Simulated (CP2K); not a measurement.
# PM6 run of C2H8BNTe (SMILES C[Te]B(C)N), part 2 of 2

CP2K 2026.2. Earlier steps stand in the parts before.

### 3 The distorted shape, same level

File molecule.xyz:

```xyz
13

C     -2.022051     0.826194     0.227422
Te    -1.268576    -0.194901    -1.492039
B      0.650596    -0.303135    -0.442638
C      1.060081    -1.550539     0.527912
N      1.748849     0.792370    -0.635531
H     -3.130958     1.146564    -0.060148
H     -1.463692     1.871736     0.332681
H     -1.966049     0.282800     1.108123
H      2.023821    -1.441993     1.022540
H      0.955285    -2.461783    -0.013466
H      0.215154    -1.545538     1.338732
H      1.957010     0.821130    -1.648095
H      1.208830     1.699806    -0.349445
```

File qs.inp:

```
&FORCE_EVAL
    METHOD QS
    &DFT
        &QS
            METHOD PM6
            EPS_DEFAULT 1.0E-10
            &SE
                &COULOMB
                    CUTOFF [angstrom] 50
                    RC_RANGE [angstrom] 0
                &END COULOMB
                &EXCHANGE
                    CUTOFF [angstrom] 50
                    RC_RANGE [angstrom] 0
                &END EXCHANGE
            &END SE
        &END QS
        &POISSON
            PERIODIC NONE
            POISSON_SOLVER ANALYTIC
        &END POISSON
        &SCF
            SCF_GUESS ATOMIC
            EPS_SCF 1.0E-07
            MAX_SCF 40
            &OT
                MINIMIZER CG
                PRECONDITIONER FULL_ALL
            &END OT
            &OUTER_SCF
                EPS_SCF 1.0E-07
                MAX_SCF 10
            &END OUTER_SCF
        &END SCF
        &PRINT
            &MOMENTS
                PERIODIC F
                REFERENCE COM
                MAX_MOMENT 1
            &END MOMENTS
            &MO_CUBES
                NLUMO 3
                NHOMO -1
                WRITE_CUBE F
            &END MO_CUBES
            &HIRSHFELD OFF
            &END HIRSHFELD
        &END PRINT
    &END DFT
    &SUBSYS
        &CELL
            ABC 21.2 20.3 19
            PERIODIC NONE
        &END CELL
        &TOPOLOGY
            COORD_FILE_NAME molecule.xyz
            COORD_FILE_FORMAT XYZ
            &CENTER_COORDINATES
            &END CENTER_COORDINATES
        &END TOPOLOGY
    &END SUBSYS
&END FORCE_EVAL
&GLOBAL
    PROJECT qs
    RUN_TYPE ENERGY
    PRINT_LEVEL MEDIUM
&END GLOBAL
```

Command:

```bash
$ OMP_NUM_THREADS=1 cp2k.psmp -i qs.inp > qs.out 2>&1
```

Standard output:

```text
CP2K| version string:                                       CP2K version 2026.2
 CP2K| Input file name                                                    qs.inp

 GLOBAL| Basis set file name                                           BASIS_SET
 GLOBAL| Potential file name                                           POTENTIAL
 GLOBAL| Coordinate file name                                       molecule.xyz
 GLOBAL| Method name                                                        CP2K
 GLOBAL| Project name                                                         qs
 GLOBAL| Run type                                                         ENERGY
 GLOBAL| FFT library                                                       FFTW3
 GLOBAL| Diagonalization library                                       ScaLAPACK
 GLOBAL| Global print level                                               MEDIUM
 GLOBAL| Total number of message passing processes                             1
 GLOBAL| Number of threads for this process                                    1
 GLOBAL| CPU model name            Intel(R) Xeon(R) Platinum 8375C CPU @ 2.90GHz

 CELL| Volume [angstrom^3]:                                          8176.840000
 CELL| Vector a [angstrom]:      21.200     0.000     0.000   |a| =    21.200000
 CELL| Vector b [angstrom]:       0.000    20.300     0.000   |b| =    20.300000
 CELL| Vector c [angstrom]:       0.000     0.000    19.000   |c| =    19.000000
 CELL| Angle (b,c), alpha [degree]:                                    90.000000
 CELL| Angle (a,c), beta  [degree]:                                    90.000000
 CELL| Angle (a,b), gamma [degree]:                                    90.000000
 CELL| Numerically orthorhombic:                                             YES
 CELL| Periodicity                                                          NONE

 GENERATE|  Preliminary Number of Bonds generated:                             0
 GENERATE|  Achieved consistency in connectivity generation.

                                   2008 - 2015

 SEMIEMPIRICAL|                             Coulomb Integral cutoff/taper values
 SEMIEMPIRICAL| Cutoff [a.u.]                                             94.486
 SEMIEMPIRICAL| Taper  [a.u.]                                             94.486
 SEMIEMPIRICAL| Range  [a.u.]                                              0.000

 SEMIEMPIRICAL|                            Exchange Integral cutoff/taper values
 SEMIEMPIRICAL| Cutoff [a.u.]                                             94.486
 SEMIEMPIRICAL| Taper  [a.u.]                                             94.486
 SEMIEMPIRICAL| Range  [a.u.]                                              0.000

 ATOMIC KIND INFORMATION

  1. Atomic kind: C                                     Number of atoms:       2

     Orbital Basis Set                                             Carbon_STO-6G

       Number of orbital shell sets:                                           2
       Number of orbital shells:                                               2
       Number of primitive Cartesian functions:                               12
       Number of Cartesian basis functions:                                    4
       Number of spherical basis functions:                                    4
       Norm type:                                                              2

     AE Potential information for                                         Carbon
       Gaussian exponent of the core charge distribution:               3.373250
       Electronic configuration (s p d ...):                       2   2   0   0

  2. Atomic kind: Te                                    Number of atoms:       1

     Orbital Basis Set                                          Tellurium_STO-6G

       Number of orbital shell sets:                                           2
       Number of orbital shells:                                               2
       Number of primitive Cartesian functions:                               12
       Number of Cartesian basis functions:                                    4
       Number of spherical basis functions:                                    4
       Norm type:                                                              2

     AE Potential information for                                      Tellurium
       Gaussian exponent of the core charge distribution:               1.081315
       Electronic configuration (s p d ...):                       2   4   0   0

  3. Atomic kind: B                                     Number of atoms:       1

     Orbital Basis Set                                              Boron_STO-6G

       Number of orbital shell sets:                                           2
       Number of orbital shells:                                               2
       Number of primitive Cartesian functions:                               12
       Number of Cartesian basis functions:                                    4
       Number of spherical basis functions:                                    4
       Norm type:                                                              2

     AE Potential information for                                          Boron
       Gaussian exponent of the core charge distribution:               2.974420
       Electronic configuration (s p d ...):                       2   1   0   0

  4. Atomic kind: N                                     Number of atoms:       1

     Orbital Basis Set                                           Nitrogen_STO-6G

       Number of orbital shell sets:                                           2
       Number of orbital shells:                                               2
       Number of primitive Cartesian functions:                               12
       Number of Cartesian basis functions:                                    4
       Number of spherical basis functions:                                    4
       Norm type:                                                              2

     AE Potential information for                                       Nitrogen
       Gaussian exponent of the core charge distribution:               3.555556
       Electronic configuration (s p d ...):                       2   3   0   0

  5. Atomic kind: H                                     Number of atoms:       8

     Orbital Basis Set                                           Hydrogen_STO-6G

       Number of orbital shell sets:                                           1
       Number of orbital shells:                                               1
       Number of primitive Cartesian functions:                                6
       Number of Cartesian basis functions:                                    1
       Number of spherical basis functions:                                    1
       Norm type:                                                              2

     AE Potential information for                                       Hydrogen
       Gaussian exponent of the core charge distribution:              12.500000
       Electronic configuration (s p d ...):                       1   0   0   0

 MOLECULE KIND INFORMATION

 All atoms are their own molecule, skipping detailed information

 TOTAL NUMBERS AND MAXIMUM NUMBERS

  Total number of            - Atomic kinds:                                   5
                             - Atoms:                                         13
                             - Shell sets:                                    18
                             - Shells:                                        18
                             - Primitive Cartesian functions:                108
                             - Cartesian basis functions:                     28
                             - Spherical basis functions:                     28

  Maximum angular momentum of the orbital basis functions:                     1

 MODULE QUICKSTEP: ATOMIC COORDINATES IN ANGSTROM

   Atom Kind Element         X             Y             Z       Z(eff)     Mass
      1    1 C     6      9.131518     11.271218      9.882104   4.0000  12.0107
      2    2 Te   52      9.884992     10.250123      8.162643   6.0000 127.6000
      3    3 B     5     11.804165     10.141889      9.212044   3.0000  10.8110
[... 9 lines of this table left out ...]
     13    5 H     1     12.362398     12.144830      9.305237   1.0000   1.0079

 SCF PARAMETERS         Density guess:                                    ATOMIC
                        --------------------------------------------------------
                        max_scf:                                              40
                        max_scf_history:                                       0
                        max_diis:                                              4
                        --------------------------------------------------------
                        eps_scf:                                        1.00E-07
                        eps_scf_history:                                0.00E+00
                        eps_diis:                                       0.00E+00
                        eps_eigval:                                     1.00E-05
                        --------------------------------------------------------
                        level_shift [a.u.]:                             0.000000
                        --------------------------------------------------------
                        Outer loop SCF in use
                        No variables optimised in outer loop
                        eps_scf                                         1.00E-07
                        max_scf                                               10
                        No outer loop optimization
                        step_size                                       5.00E-01

 PW_GRID| Information for grid number                                          1
 PW_GRID| Cutoff [a.u.]                                                      1.0
 PW_GRID| spherical cutoff:                                                   NO
 PW_GRID|   Bounds   1            -10       9                Points:          20
 PW_GRID|   Bounds   2             -9       8                Points:          18
 PW_GRID|   Bounds   3             -9       8                Points:          18
 PW_GRID| Volume element (a.u.^3)   8.515         Volume (a.u.^3)     55180.0522
 PW_GRID| Grid span                                                    FULLSPACE

 POISSON| Solver                                                        ANALYTIC
 POISSON| Periodicity                                                       NONE

 Extrapolation method: initial_guess

 Number of electrons:                                                         30
 Number of occupied orbitals:                                                 15
 Number of molecular orbitals:                                                15

 Number of orbital functions:                                                 28
 Number of independent orbital functions:                                     28

 SCF WAVEFUNCTION OPTIMIZATION

  ----------------------------------- OT ---------------------------------------
  Minimizer      : CG                  : conjugate gradient
  Preconditioner : FULL_ALL            : diagonalization, state selective
  Precond_solver : DEFAULT
  Line search    : 2PNT                : 2 energies, one gradient
  stepsize       :    0.15000000                  energy_gap     :    0.08000000
  eps_taylor     :   0.10000E-15                  max_taylor     :             4
  ----------------------------------- OT ---------------------------------------

  Step     Update method      Time    Convergence         Total energy    Change
  ------------------------------------------------------------------------------
     1 OT CG       0.15E+00    0.0     0.29044644       -26.2113355898 -2.62E+01
     - OT LS       0.22E+00    0.0                      -29.6897021532
     2 OT CG       0.22E+00    0.0     0.36494471       -29.1672411432 -2.96E+00
[... 75 lines of this table left out ...]
    40 OT CG       0.17E+00    0.0     0.00043519       -32.8637690102 -8.95E-06

  Leaving inner SCF loop after reaching    40 steps.

  Core-core repulsion energy [eV]:                           1954.10174556798893
  Core Hamiltonian energy [eV]:                             -1379.53032976562190
  Two-electron integral energy [eV]:                        -2937.68009862450663
  Electronic energy [eV]:                                   -2848.37037907787499

  Total energy [eV]:                                         -894.26863350988617

  Atomic reference energy [eV]:                               891.21548452089974
  Heat of formation [kcal/mol]:                               -70.40729387679157

  outer SCF iter =    1 RMS gradient =   0.44E-03 energy =        -32.8637690102

  ----------------------------------- OT ---------------------------------------
  Minimizer      : CG                  : conjugate gradient
  Preconditioner : FULL_ALL            : diagonalization, state selective
  Precond_solver : DEFAULT
  Line search    : 2PNT                : 2 energies, one gradient
  stepsize       :    0.15000000                  energy_gap     :    0.08000000
  eps_taylor     :   0.10000E-15                  max_taylor     :             4
  ----------------------------------- OT ---------------------------------------

  Step     Update method      Time    Convergence         Total energy    Change
  ------------------------------------------------------------------------------
     1 OT CG       0.15E+00    0.0     0.00059585       -32.8637761996 -7.19E-06
     - OT LS       0.37E+00    0.0                      -32.8637940054
     2 OT CG       0.37E+00    0.0     0.00010946       -32.8638036189 -2.74E-05
[... 11 lines of this table left out ...]
     8 OT CG       0.37E+00    0.0     0.00000006       -32.8638047309 -4.71E-12

  *** SCF run converged in     8 steps ***

  Core-core repulsion energy [eV]:                           1954.10174556798893
  Core Hamiltonian energy [eV]:                             -1379.54851717582687
  Two-electron integral energy [eV]:                        -2937.64566782130350
  Electronic energy [eV]:                                   -2848.37135108647863

  Total energy [eV]:                                         -894.26960551848970

  Atomic reference energy [eV]:                               891.21548452089974
  Heat of formation [kcal/mol]:                               -70.42970892946101

  outer SCF iter =    2 RMS gradient =   0.63E-07 energy =        -32.8638047309
  outer SCF loop converged in   2 iterations or   94 steps

 POPULATION ANALYSIS

  # Atom   Element   Kind        Atomic population                    Net charge
       1      C         1                 4.680294                     -0.680294
       4      C         1                 4.588483                     -0.588483
       2      Te        2                 6.111853                     -0.111853
[... 9 lines of this table left out ...]
      13      H         5                 0.768791                      0.231209
 # Total charge                          30.000000                     -0.000000

 SE_DIPOLE| Dipole type                                             non-periodic
 SE_DIPOLE| Moment [a.u.]           0.21136121      -0.43663307      -0.29295760
 SE_DIPOLE| Moment [Debye]          0.53722655      -1.10981045      -0.74462387
 SE_DIPOLE| Derivative [a.u.]       0.00000000       0.00000000       0.00000000

 *** WARNING in qs_scf_post_se.F:140 :: Printing of MO cube files not ***
 *** implemented for Semi-Empirical method.                           ***

 ENERGY| Total FORCE_EVAL ( QS ) energy [hartree]            -32.863804730865418

 MEMORY| Estimated peak process memory [MiB]                                 188

 -------------------------------------------------------------------------------
 ----                             MULTIGRID INFO                            ----
 -------------------------------------------------------------------------------
 total grid count     :          2970              cutoff [a.u.]            1.00

 -------------------------------------------------------------------------------
 -                                                                             -
 -                                T I M I N G                                  -
 -                                                                             -
 -------------------------------------------------------------------------------
 SUBROUTINE                       CALLS  ASD         SELF TIME        TOTAL TIME
                                MAXIMUM       AVERAGE  MAXIMUM  AVERAGE  MAXIMUM
 CP2K                                 1  1.0    0.004    0.004    0.675    0.675
 qs_energies                          1  2.0    0.000    0.000    0.662    0.662
 scf_env_do_scf                       1  3.0    0.000    0.000    0.658    0.658
 scf_env_do_scf_inner_loop           94  4.0    0.007    0.007    0.643    0.643
 qs_scf_new_mos                      94  5.0    0.001    0.001    0.561    0.561
 qs_scf_loop_do_ot                   94  6.0    0.001    0.001    0.561    0.561
 ot_scf_mini                         94  7.0    0.001    0.001    0.521    0.521
 dbcsr_multiply_generic            1314 10.0    0.028    0.028    0.454    0.454
 ot_mini                             94  8.0    0.001    0.001    0.252    0.252
 make_m2s                          2628 11.0    0.015    0.015    0.215    0.215
 qs_ot_get_p                         96  8.0    0.001    0.001    0.205    0.205
 qs_ot_get_derivative                48  9.0    0.000    0.000    0.203    0.203
 make_images                       2628 12.0    0.030    0.030    0.133    0.133
 qs_ot_get_derivative_diag           39 10.0    0.001    0.001    0.132    0.132
 multiply_cannon                   1314 11.0    0.055    0.055    0.106    0.106
 -------------------------------------------------------------------------------

 -------------------------------------------------------------------------------
```

It took 1.7 s on 1 thread of Intel Xeon Platinum 8375C at 2.90GHz (Ice Lake), shared host; peak memory 0.18 GiB.

### 4 Summary of results

This closing draws on all 2 parts.

At PM6:

```
                              quantity           value
             first shape: total energy    -32.87606 Eh
            first shape: dipole moment          1.44 D
        first shape: heat of formation  -78.1 kcal/mol
         distorted shape: total energy    -32.86380 Eh
        distorted shape: dipole moment          1.44 D
    distorted shape: heat of formation  -70.4 kcal/mol
energy change with the atoms displaced        0.333 eV
```

In words: With the atoms displaced the energy rises by 0.33 eV (7.7 kcal/mol). The first shape isn't relaxed at this level, so the change isn't measured from a minimum.
